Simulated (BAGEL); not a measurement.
# C2H6Na2 ((NaMe)2 ring) at PBE0/6-31G(d) (density fitting with qzvpp-jkfit, spherical functions)

Aim: the energy change on altering one bond length of C2H6Na2 ((NaMe)2 ring) at PBE0/6-31G* (density fitting with qzvpp-jkfit, spherical functions), from 2 runs. 

The calculation is run with BAGEL 1.2.2.

1 further run of the same task is left out (set aside as unsound or not needed).

### Step 1. The system as given

C2H6Na2: 10 atoms, total charge 0, spin state singlet. The shape comes from GFN2-xTB, which is rough for such elements, and wasn't checked as a minimum.

Bond lengths: Na1–C2 2.615 Å, C2–Na3 2.630 Å, Na1–C4 2.625 Å, Na3–C4 2.623 Å, C2–H5 1.090 Å, C2–H6 1.095 Å, C2–H7 1.095 Å, C4–H8 1.094 Å, C4–H9 1.095 Å, C4–H10 1.089 Å. Some angles: Na1–C2–Na3 64.7°, C2–Na1–C4 113.7°, C2–Na3–C4 113.3°, Na1–C4–Na3 64.7°, Na1–C2–H5 111.8°, Na1–C2–H6 83.8°, Na1–C2–H7 137.9°, Na3–C2–H5 116.1°, Na3–C2–H6 134.2°, Na3–C2–H7 82.0°.

### Step 2. A single-point energy at PBE0/6-31G(d) (density fitting with qzvpp-jkfit, spherical functions)

File job.json:

```json
{ "bagel" : [

{
  "title" : "molecule",
  "basis" : "6-31gs.json",
  "df_basis" : "qzvpp-jkfit",
  "angstrom" : true,
  "geometry" : [
    { "atom" : "Na", "xyz" : [      -1.385570,       0.356600,      -0.081900 ] },
    { "atom" : "C", "xyz" : [      -0.121150,       0.068380,       2.188960 ] },
    { "atom" : "Na", "xyz" : [       1.417690,       0.274930,       0.065600 ] },
    { "atom" : "C", "xyz" : [       0.122380,      -0.066090,      -2.189170 ] },
    { "atom" : "H", "xyz" : [      -0.201850,       0.958730,       2.811890 ] },
    { "atom" : "H", "xyz" : [      -0.980200,      -0.557940,       2.451010 ] },
    { "atom" : "H", "xyz" : [       0.743600,      -0.482660,       2.573710 ] },
    { "atom" : "H", "xyz" : [       0.993530,      -0.673440,      -2.453090 ] },
    { "atom" : "H", "xyz" : [      -0.735510,      -0.668730,      -2.505570 ] },
    { "atom" : "H", "xyz" : [       0.147090,       0.790220,      -2.861440 ] }
  ]
},

{
  "title" : "ks",
  "xc_func" : "pbe0"
},

{
  "title" : "print",
  "file" : "orbitals.molden",
  "orbitals" : true
}

]}
```

The basis set 6-31G* is read from a file made from the Basis Set Exchange's data (not shown).

The run is started by

```console
$ BAGEL_NUM_THREADS=1 BAGEL job.json > job.out
```

The program printed:

```text
* using 1 threads per process

  ===============================================================
  ===============================================================

  *** Geometry ***

  { "atom" : "Na", "xyz" : [     -2.618348,      0.673876,     -0.154769 ] },
  { "atom" : "C", "xyz" : [     -0.228940,      0.129219,      4.136535 ] },
  { "atom" : "Na", "xyz" : [      2.679046,      0.519542,      0.123966 ] },
  { "atom" : "C", "xyz" : [      0.231265,     -0.124892,     -4.136932 ] },
  { "atom" : "H", "xyz" : [     -0.381441,      1.811737,      5.313702 ] },
  { "atom" : "H", "xyz" : [     -1.852310,     -1.054354,      4.631738 ] },
  { "atom" : "H", "xyz" : [      1.405200,     -0.912095,      4.863607 ] },
  { "atom" : "H", "xyz" : [      1.877500,     -1.272617,     -4.635668 ] },
  { "atom" : "H", "xyz" : [     -1.389912,     -1.263717,     -4.734841 ] },
  { "atom" : "H", "xyz" : [      0.277960,      1.493299,     -5.407338 ] },

  Number of auxiliary basis functions:      482

  Since a DF basis is specified, we compute 2- and 3-index integrals:
    o Being stored without compression. Storage requirement is 0.022 GB

  Number of basis functions:       76
  Number of electrons      :       40

    * METHOD: MOLECULE                             0.22

  *** Kohn-Sham DFT ***

    * Removing 20040 points whose weight is below 1.00e-10
    * Grid points: 129020

  === Nuclear Repulsion ===
   126.8804533356

       - DIIS with orbital gradients will be used.

  === KS iteration (pbe0 / 6-31gs.json) ===
      0       -390.30861994          0.10663281           0.37
      1       -389.38994982          0.07841969           0.34
      2       -380.46006767          0.11791123           0.35
      3       -401.08029644          0.07169159           0.34
      4       -403.67811400          0.02479139           0.34
      5       -403.98126568          0.00910983           0.35
      6       -404.00820727          0.00580886           0.35
      7       -404.02367325          0.00073213           0.35
      8       -404.02394236          0.00014804           0.36
      9       -404.02395170          0.00002532           0.36
     10       -404.02395204          0.00000671           0.36
     11       -404.02395206          0.00000183           0.37
     12       -404.02395206          0.00000042           0.33
     13       -404.02395206          0.00000010           0.32
     14       -404.02395206          0.00000001           0.32
     15       -404.02395206          0.00000000           0.33
    * SCF iteration converged.

    * Permanent dipole moment:
           (   -0.012667,    -0.433591,     0.012459) a.u.

    * METHOD: KS                                   6.19

    * METHOD: PRINT                                0.01

  ===============================================================
```

Run time: 6.6 s. Hardware: 1 thread of Arm Neoverse V2, shared host; peak memory 0.46 GiB.

### Step 3. The distorted shape, same level

File calc.json:

```json
{ "bagel": [

{
  "title": "molecule",
  "basis": "6-31gs.json",
  "df_basis": "qzvpp-jkfit",
  "angstrom": "true",
  "geometry": [
    { "atom": "Na", "xyz": [      -1.516233,       0.447696,      -0.042315 ] },
    { "atom": "C", "xyz": [      -0.251813,       0.159476,       2.228545 ] },
    { "atom": "Na", "xyz": [       1.287027,       0.366026,       0.105185 ] },
    { "atom": "C", "xyz": [      -0.008283,       0.025006,      -2.149585 ] },
    { "atom": "H", "xyz": [      -0.332513,       1.049826,       2.851475 ] },
    { "atom": "H", "xyz": [      -1.110863,      -0.466844,       2.490595 ] },
    { "atom": "H", "xyz": [       0.612937,      -0.391564,       2.613295 ] },
    { "atom": "H", "xyz": [       0.993530,      -0.673440,      -2.453090 ] },
    { "atom": "H", "xyz": [      -0.866173,      -0.577634,      -2.465985 ] },
    { "atom": "H", "xyz": [       0.016427,       0.881316,      -2.821855 ] }
  ]
},

{ "title": "ks", "xc_func": "pbe0" },

{ "title": "print", "file": "orbitals.molden", "orbitals": "true" }

]}
```

The basis set 6-31G* is read from a file made from the Basis Set Exchange's data (not shown).

The run is started by

```console
$ BAGEL_NUM_THREADS=1 BAGEL calc.json > calc.out
```

The program printed:

```text
* using 1 threads per process

  ===============================================================
  ===============================================================

  *** Geometry ***

  { "atom" : "Na", "xyz" : [     -2.865265,      0.846023,     -0.079964 ] },
  { "atom" : "C", "xyz" : [     -0.475858,      0.301366,      4.211340 ] },
  { "atom" : "Na", "xyz" : [      2.432129,      0.691689,      0.198771 ] },
  { "atom" : "C", "xyz" : [     -0.015653,      0.047254,     -4.062127 ] },
  { "atom" : "H", "xyz" : [     -0.628359,      1.983884,      5.388507 ] },
  { "atom" : "H", "xyz" : [     -2.099227,     -0.882207,      4.706542 ] },
  { "atom" : "H", "xyz" : [      1.158283,     -0.739949,      4.938412 ] },
  { "atom" : "H", "xyz" : [      1.877500,     -1.272617,     -4.635668 ] },
  { "atom" : "H", "xyz" : [     -1.636830,     -1.091570,     -4.660036 ] },
  { "atom" : "H", "xyz" : [      0.031043,      1.665446,     -5.332533 ] },

  Number of auxiliary basis functions:      482

  Since a DF basis is specified, we compute 2- and 3-index integrals:
    o Being stored without compression. Storage requirement is 0.022 GB

  Number of basis functions:       76
  Number of electrons      :       40

    * METHOD: MOLECULE                             0.22

  *** Kohn-Sham DFT ***

    * Removing 19833 points whose weight is below 1.00e-10
    * Grid points: 129227

  === Nuclear Repulsion ===
   126.3380274090

       - DIIS with orbital gradients will be used.

  === KS iteration (pbe0 / 6-31gs.json) ===
      0       -390.08730771          0.10418280           0.35
      1       -388.87130769          0.06547988           0.33
      2       -369.01350016          0.12169613           0.32
      3       -399.37998833          0.08773078           0.34
      4       -400.79324357          0.05617441           0.33
      5       -403.31849471          0.03832816           0.33
      6       -403.81423730          0.02089395           0.33
      7       -403.99527483          0.00628833           0.33
      8       -404.01351524          0.00077704           0.33
      9       -404.01385588          0.00028273           0.33
     10       -404.01389522          0.00006747           0.33
     11       -404.01389711          0.00001118           0.33
     12       -404.01389717          0.00000374           0.33
     13       -404.01389718          0.00000191           0.32
     14       -404.01389718          0.00000038           0.33
     15       -404.01389718          0.00000008           0.33
     16       -404.01389718          0.00000001           0.33
     17       -404.01389718          0.00000000           0.33
    * SCF iteration converged.

    * Permanent dipole moment:
           (    0.071052,    -0.497121,    -0.040396) a.u.

    * METHOD: KS                                   6.59

    * METHOD: PRINT                                0.01

  ===============================================================
```

It took 7.2 s on 1 thread of Arm Neoverse V2, shared host; peak memory 0.46 GiB.

### Step 4. Outcome

Level: PBE0/6-31G* (density fitting with qzvpp-jkfit, spherical functions).

| quantity | value |
| --- | --- |
| first shape: total energy | -404.02395 Eh |
| first shape: dipole moment | 1.10 D |
| first shape: HOMO energy | -4.19 eV |
| first shape: LUMO energy | -0.62 eV |
| first shape: HOMO–LUMO gap | 3.57 eV |
| distorted shape: total energy | -404.01390 Eh |
| distorted shape: dipole moment | 1.28 D |
| distorted shape: HOMO energy | -4.24 eV |
| distorted shape: LUMO energy | -0.66 eV |
| distorted shape: HOMO–LUMO gap | 3.58 eV |
| energy change with the C4–H8 bond stretched from 1.094 to 1.258 Å | 0.274 eV |

In words: With the C4–H8 bond stretched from 1.094 to 1.258 Å the energy rises by 0.27 eV (26.4 kJ/mol). The first shape isn't relaxed at this level, so the change isn't measured from a minimum.
